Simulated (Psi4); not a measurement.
# GeBr2 (SMILES [Br][Ge][Br]), step by step, part 3 of 3

Psi4 1.11. The steps go on from the part before.

### 4 The charge distribution at PBE0-D4/def2-TZVPP (density fitting) (run 7)

input.in

```
memory 3300 MB

molecule mol {
  0 1
  Br    -0.281200     1.787876    -0.413109
  Ge    -0.877324    -0.385207     0.222101
  Br     1.199528    -1.463112     0.144824
  symmetry c1
}

set reference rks
set scf_type df
set dft_radial_points 99
set dft_spherical_points 590

result, w = energy('pbe0-d4/def2-TZVPP', return_wfn=True)
oeprop(w, 'DIPOLE', 'MULLIKEN_CHARGES', 'LOWDIN_CHARGES', 'WIBERG_LOWDIN_INDICES', title='PBE0-D4')
```

Run with:

```sh
$ psi4 -n 2 input.in input.out
```

input.out:

```text
Psi4 1.11 release

   => Loading Basis Set <=

    Name: DEF2-TZVPP
    Role: ORBITAL
    Keyword: BASIS

   => PBE0-D4(BJ,EEQ)ATM: Empirical Dispersion <=

        a1 =       0.400856
        a2 =       5.029288
       alp =      16.000000
        s6 =       1.000000
        s8 =       1.200655
        s9 =       1.000000
        ga =       3.000000
        gc =       2.000000
        wf =       6.000000

         ---------------------------------------------------------
                                   SCF
                              RKS Reference
                        2 Threads,   3147 MiB Core
         ---------------------------------------------------------

  ==> Geometry <==

    Molecular point group: c1
    Full point group: Cs

    Geometry (in Angstrom), charge = 0, multiplicity = 1:

       Center              X                  Y                   Z               Mass
    ------------   -----------------  -----------------  -----------------  -----------------
         BR           1.841774964037     0.318101772808    -0.000000000000    78.918337600000
         GE          -0.420220030813     0.921859949264     0.000000000000    73.921177761000
         BR          -1.448163535551    -1.181588957823    -0.000000000000    78.918337600000

  Running in c1 symmetry.

  Rotational constants: A =      0.15131  B =      0.03268  C =      0.02688 [cm^-1]
  Rotational constants: A =   4536.28823  B =    979.71944  C =    805.70768 [MHz]
  Nuclear repulsion =  685.594950734134727

  Charge       = 0
  Multiplicity = 1
  Electrons    = 102
  Nalpha       = 51
  Nbeta        = 51

  ==> Algorithm <==

  SCF Algorithm Type is DF.
  DIIS enabled.
  MOM disabled.
  Fractional occupation disabled.
  Guess Type is SAD.
  Energy threshold   = 1.00e-06
  Density threshold  = 1.00e-06
  Integral threshold = 1.00e-12

  ==> Primary Basis <==

  Basis Set: DEF2-TZVPP
    Blend: DEF2-TZVPP
    Number of shells: 48
    Number of basis functions: 144
    Number of Cartesian functions: 165
    Spherical Harmonics?: true
    Max angular momentum: 3

  ==> DFT Potential <==

   => LibXC <=

    Version 7.1.2

   => Composite Functional: PBE0-D4BJEEQATM <=

    PBE0-d4bjeeqatm Hyb-GGA Exchange-Correlation Functional

    Deriv               =              1
    GGA                 =           TRUE
    Meta                =          FALSE

    Exchange Hybrid     =           TRUE
    MP2 Hybrid          =          FALSE

   => Exchange Functionals <=

    0.7500   Perdew, Burke & Ernzerhof

   => Exact (HF) Exchange <=

    0.2500               HF

   => Correlation Functionals <=

    1.0000   Perdew, Burke & Ernzerhof

   => LibXC Density Thresholds  <==

    XC_HYB_GGA_XC_PBEH:  1.00E-15

   => Molecular Quadrature <=

    Radial Scheme          =       TREUTLER
    Pruning Scheme         =           NONE
    Nuclear Scheme         =       TREUTLER

    Blocking Scheme        =         OCTREE
    BS radius alpha        =              1
    Pruning alpha          =              1
    Radial Points          =             99
    Spherical Points       =            590
    Total Points           =         158738
    Total Blocks           =           1294
    Max Points             =            256
    Max Functions          =            131
    Weights Tolerance      =       1.00E-15

   => Loading Basis Set <=

    Name: (DEF2-TZVPP AUX)
    Role: JKFIT
    Keyword: DF_BASIS_SCF

  ==> Integral Setup <==

  DFHelper Memory: AOs need 0.126 GiB; user supplied 1.855 GiB.
  SCF_SUBTYPE=INCORE selected. In-core MEM_DF algorithm will be used.
  Using in-core AOs.

  ==> MemDFJK: Density-Fitted J/K Matrices <==

    J tasked:                   Yes
    K tasked:                   Yes
    wK tasked:                   No
    Memory [MiB]:              1899
    Algorithm:                 Core
    Schwarz Cutoff:           1E-12
    Mask sparsity (%):       6.1053
    Fitting Condition:        1E-10

   => Auxiliary Basis Set <=

  Basis Set: (DEF2-TZVPP AUX)
    Blend: DEF2-UNIVERSAL-JKFIT
    Number of shells: 180
    Number of basis functions: 798
    Number of Cartesian functions: 1113
    Spherical Harmonics?: true
    Max angular momentum: 5

  Cached 100.0% of DFT collocation blocks in 0.450 [GiB].

  Minimum eigenvalue in the overlap matrix is 6.6209540574E-03.
  Reciprocal condition number of the overlap matrix is 1.6322102728E-03.
    Using symmetric orthogonalization.

  ==> Pre-Iterations <==

  SCF Guess: Superposition of Atomic Densities via on-the-fly atomic UHF (no occupation information).

   -------------------------
    Irrep   Nso     Nmo
   -------------------------
     A        144     144
   -------------------------
    Total     144     144
   -------------------------

  ==> Iterations <==

                           Total Energy        Delta E     RMS |[F,P]|

   @DF-RKS iter SAD: -7218.03564290649319   -7.21804e+03   0.00000e+00
   @DF-RKS iter   1: -7222.70002455795111   -4.66438e+00   2.48371e-02 DIIS/ADIIS
   @DF-RKS iter   2: -7220.82714718124771    1.87288e+00   3.77788e-02 DIIS/ADIIS
   @DF-RKS iter   3: -7224.51123189059126   -3.68408e+00   3.86625e-03 DIIS/ADIIS
   @DF-RKS iter   4: -7224.53815955042046   -2.69277e-02   1.62458e-03 DIIS/ADIIS
   @DF-RKS iter   5: -7224.55014429328185   -1.19847e-02   4.80531e-04 DIIS/ADIIS
   @DF-RKS iter   6: -7224.55360734525675   -3.46305e-03   3.45908e-05 DIIS
   @DF-RKS iter   7: -7224.55361831881964   -1.09736e-05   1.21313e-05 DIIS
   @DF-RKS iter   8: -7224.55361993296901   -1.61415e-06   1.65934e-06 DIIS
   @DF-RKS iter   9: -7224.55361995374642   -2.07774e-08   6.53135e-07 DIIS
  Energy and wave function converged.

  ==> Post-Iterations <==

   Electrons on quadrature grid:
      Ntotal   =  101.9999972347 ; deviation = -2.765e-06

    Orbital Energies [Eh]
    ---------------------

    Doubly Occupied:

       1A   -483.261652     2A   -483.261652     3A   -399.167125
       4A    -62.662052     5A    -62.662051     6A    -56.434298
       7A    -56.434296     8A    -56.433158     9A    -56.433157
      10A    -56.432455    11A    -56.432454    12A    -49.981309
      13A    -44.463223    14A    -44.461630    15A    -44.461006
      16A     -8.781075    17A     -8.781074    18A     -6.587896
      19A     -6.587895    20A     -6.584072    21A     -6.584072
      22A     -6.581882    23A     -6.581881    24A     -6.347345
      25A     -4.504625    26A     -4.499917    27A     -4.497486
      28A     -2.674491    29A     -2.674490    30A     -2.673609
      31A     -2.673608    32A     -2.671863    33A     -2.671862
      34A     -2.668714    35A     -2.668710    36A     -2.668528
      37A     -2.668525    38A     -1.299144    39A     -1.297717
      40A     -1.295613    41A     -1.293656    42A     -1.291673
      43A     -0.807248    44A     -0.785033    45A     -0.526904
      46A     -0.383032    47A     -0.350282    48A     -0.343859
      49A     -0.318579    50A     -0.304909    51A     -0.286307

    Virtual:

      52A     -0.118143    53A     -0.026912    54A     -0.019077
      55A      0.148673    56A      0.164510    57A      0.168998
      58A      0.173998    59A      0.175521    60A      0.184505
      61A      0.197749    62A      0.240279    63A      0.249228
      64A      0.263579    65A      0.273673    66A      0.275944
      67A      0.287271    68A      0.308403    69A      0.312270
      70A      0.332939    71A      0.342028    72A      0.373181
      73A      0.404879    74A      0.456830    75A      0.476453
      76A      0.485075    77A      0.509319    78A      0.527780
      79A      0.570448    80A      0.840998    81A      0.842191
      82A      0.851448    83A      0.863290    84A      0.870337
      85A      0.967075    86A      0.968284    87A      0.995477
      88A      1.065930    89A      1.099904    90A      1.102559
      91A      1.116438    92A      1.133918    93A      1.148505
      94A      1.326778    95A      1.335426    96A      1.357519
      97A      1.374081    98A      1.399055    99A      1.401042
     100A      1.404257   101A      1.429822   102A      1.516866
     103A      1.527908   104A      1.528745   105A      1.528867
     106A      1.531485   107A      1.545156   108A      1.547534
     109A      1.562034   110A      1.563288   111A      1.601739
     112A      1.607407   113A      1.610801   114A      1.618686
     115A      1.648999   116A      1.693196   117A      1.709633
     118A      1.776026   119A      1.826032   120A      1.833581
     121A      1.858670   122A      1.966115   123A      2.055538
     124A      2.616061   125A      2.630431   126A      2.656114
     127A      2.730627   128A      2.752008   129A      3.694434
     130A      3.858103   131A      3.959044   132A      3.993856
     133A      4.001607   134A      4.022027   135A      4.032450
     136A      4.086590   137A      4.088527   138A      4.109045
     139A      4.160459   140A      4.217024   141A      4.611654
     142A      5.132781   143A      7.467606   144A      7.486814

    Final Occupation by Irrep:
              A
    DOCC [    51 ]
    NA   [    51 ]
    NB   [    51 ]

  @DF-RKS Final Energy: -7224.55361995374642

   => Energetics <=

    Nuclear Repulsion Energy =            685.5949507341347271
    One-Electron Energy =              -11428.5047702819974802
    Two-Electron Energy =                3715.0951023817515306
    DFT Exchange-Correlation Energy =    -196.7353299376505618
    Empirical Dispersion Energy =          -0.0035728499855328
    VV10 Nonlocal Energy =                  0.0000000000000000
    Total Energy =                      -7224.5536199537464199

Computation Completed

Properties will be evaluated at   0.000000,   0.000000,   0.000000 [a0]

Properties computed using the SCF density matrix

 Multipole Moments:

 ------------------------------------------------------------------------------------
     Multipole            Electronic (a.u.)      Nuclear  (a.u.)        Total (a.u.)
 ------------------------------------------------------------------------------------

 L = 1.  Multiply by 2.5417464519 to convert [e a0] to [Debye]
 Dipole X            :         -0.9167574            0.6223983           -0.2943591
 Dipole Y            :          2.0111622           -1.3653897            0.6457725
 Dipole Z            :          0.0000000           -0.0000000            0.0000000
 Magnitude           :                                                    0.7096967

 ------------------------------------------------------------------------------------

	total time  =         33 seconds =       0.55 minutes

Properties will be evaluated at   0.000000,   0.000000,   0.000000 [a0]

Properties computed using the PBE0-D4 density matrix

 Multipole Moments:

 ------------------------------------------------------------------------------------
     Multipole            Electronic (a.u.)      Nuclear  (a.u.)        Total (a.u.)
 ------------------------------------------------------------------------------------

 L = 1.  Multiply by 2.5417464519 to convert [e a0] to [Debye]
 Dipole X            :         -0.9167574            0.6223983           -0.2943591
 Dipole Y            :          2.0111622           -1.3653897            0.6457725
 Dipole Z            :          0.0000000           -0.0000000            0.0000000
 Magnitude           :                                                    0.7096967

 ------------------------------------------------------------------------------------
  Mulliken Charges: (a.u.)
   Center  Symbol    Alpha    Beta     Spin     Total
       1    BR    17.64154 17.64154  0.00000 -0.28309
       2    GE    15.71691 15.71691  0.00000  0.56617
       3    BR    17.64154 17.64154  0.00000 -0.28309

   Total alpha = 51.00000, Total beta = 51.00000, Total charge =  0.00000

  Lowdin Charges: (a.u.)
   Center  Symbol    Alpha    Beta     Spin     Total
       1    BR    17.48866 17.48866  0.00000  0.02267
       2    GE    16.02267 16.02267  0.00000 -0.04534
       3    BR    17.48867 17.48867  0.00000  0.02267

  Total alpha = 51.00000, Total beta = 51.00000, Total charge =  0.00000

  Wiberg Bond Indices using Orthogonal Lowdin Orbitals:

  Irrep: 1 Size: 3 x 3

                 1                   2                   3

    1     0.00000000000000     1.84117963652510     0.12404175357384
    2     1.84117963652510     0.00000000000000     1.84117195055355
    3     0.12404175357384     1.84117195055355     0.00000000000000

  Atomic Valences:

 #  #
 Irrep: 1
      1:    1.965221390098938
      2:    3.682351587078647
      3:    1.965213704127393

    Psi4 run time: 0:00:33.93
```

Run time: 37 s. Hardware: 2 threads of AMD EPYC (Zen 3), shared host; peak memory 0.86 GiB.

Atomic charges (e):

| atom | Löwdin | Mulliken |
| --- | --- | --- |
| Br1 | +0.023 | -0.283 |
| Ge2 | -0.045 | +0.566 |
| Br3 | +0.023 | -0.283 |

Runs 8 to 9 aren't shown in full; the table further down has their settings and results.

### 5 The energy at MP2/def2-QZVPP (density fitting, density fitting for correlation) (run 10)

job.dat

```
memory 3300 MB

molecule mol {
  Br    -0.281200     1.787876    -0.413109
  Ge    -0.877324    -0.385207     0.222101
  Br     1.199528    -1.463112     0.144824
  units angstrom
  symmetry c1
}

set basis def2-QZVPP
set reference rhf
set scf_type df
set num_frozen_docc 27

energy("mp2")
```

Run with:

```sh
$ psi4 -i job.dat -o job.out -n 2
```

job.out, shortened:

```text
[...]
  Running in c1 symmetry.
[...]
  Nuclear repulsion =  685.594950734134727
[...]
  Multiplicity = 1
[...]
  Nalpha       = 51
  Nbeta        = 51
[...]
    Number of basis functions: 267
[...]
   @DF-RHF iter   1: -7218.86454412291550   -6.43534e+00   1.42371e-02 DIIS/ADIIS
[...]
   @DF-RHF iter  12: -7220.43352223480906   -1.37334e-10   8.10929e-09 DIIS
[...]
  @DF-RHF Final Energy: -7220.43352223480906
   => Energetics <=
    Nuclear Repulsion Energy =            685.5949507341347271
    One-Electron Energy =              -11430.3088655430819927
    Two-Electron Energy =                3524.2803925741395688
    Total Energy =                      -7220.4335222348090610
[...]
```

It took 50 s on 2 threads of AMD EPYC (Zen 3), shared host; peak memory 0.88 GiB.

### 6 The series

| run | level | geom maxiter | max force g convergence | energy (Eh) | dipole moment (D) | HOMO energy (eV) | LUMO energy (eV) | wall time |
| --- | --- | --- | --- | --- | --- | --- | --- | --- |
| 1 | PBE-D4/def2-SVP (density fitting) | 60 | 0.0005 | -7223.442037 | 1.64 | -6.65 | -3.87 | 64 s |
| 2 | PBE0-D4/def2-TZVP (density fitting) | 50 | 0.0002 | -7224.553591 | 1.80 | -7.79 | -3.21 | 77 s |
| 3 | PBE0-D4/def2-TZVP (density fitting) | – | – | timeout | – | – | – | 5.7 min |
| 4 | PBE-D4/def2-TZVPP (density fitting) | – | – | -7224.329585 | 1.65 | -6.73 | -3.90 | 41 s |
| 5 | r2SCAN-D4/def2-TZVPP (density fitting) | – | – | -7225.367889 | 1.66 | -7.03 | -3.90 | 69 s |
| 6 | B3LYP-D4/def2-TZVPP (density fitting) | – | – | -7225.517115 | 1.88 | -7.59 | -3.40 | 33 s |
| 7 | PBE0-D4/def2-TZVPP (density fitting) | – | – | -7224.553620 | 1.80 | -7.79 | -3.21 | 37 s |
| 8 | wB97M-V/def2-TZVPP (density fitting) | – | – | -7225.007764 | 1.99 | -9.86 | -1.35 | 66 s |
| 9 | CCSD(T)/def2-TZVPP (density fitting, density fitting for correlation) | – | – | -7221.100583 | – | -10.05 | -0.22 | 10 min |
| 10 | MP2/def2-QZVPP (density fitting, density fitting for correlation) | – | – | -7222.103811 | – | -10.08 | -0.30 | 50 s |

### 7 Results

This closing draws on all 3 parts.

```
                                                            quantity           value
                                run 10, MP2/def2-QZVPP: total energy  -7222.10381 Eh
         run 10, MP2/def2-QZVPP: HOMO energy (Hartree–Fock orbitals)       -10.08 eV
         run 10, MP2/def2-QZVPP: LUMO energy (Hartree–Fock orbitals)        -0.30 eV
       run 10, MP2/def2-QZVPP: HOMO–LUMO gap (Hartree–Fock orbitals)         9.78 eV
run 10, MP2/def2-QZVPP: correlation energy (27 core orbitals frozen)     -1670.3 mEh
```

Over runs 4, 5, 6, 7, 8 the dipole moment (its size) runs from 1.65 D (PBE-D4/def2-TZVPP) to 1.99 D (wB97M-V/def2-TZVPP). Over runs 4, 5, 6, 7, 8 the HOMO–LUMO gap runs from 2.84 eV (PBE-D4/def2-TZVPP) to 8.51 eV (wB97M-V/def2-TZVPP). Totals of different functionals can't be ranked against each other. All runs together took 23 min, the longest 10 min. 1 of the 10 runs did not end normally.
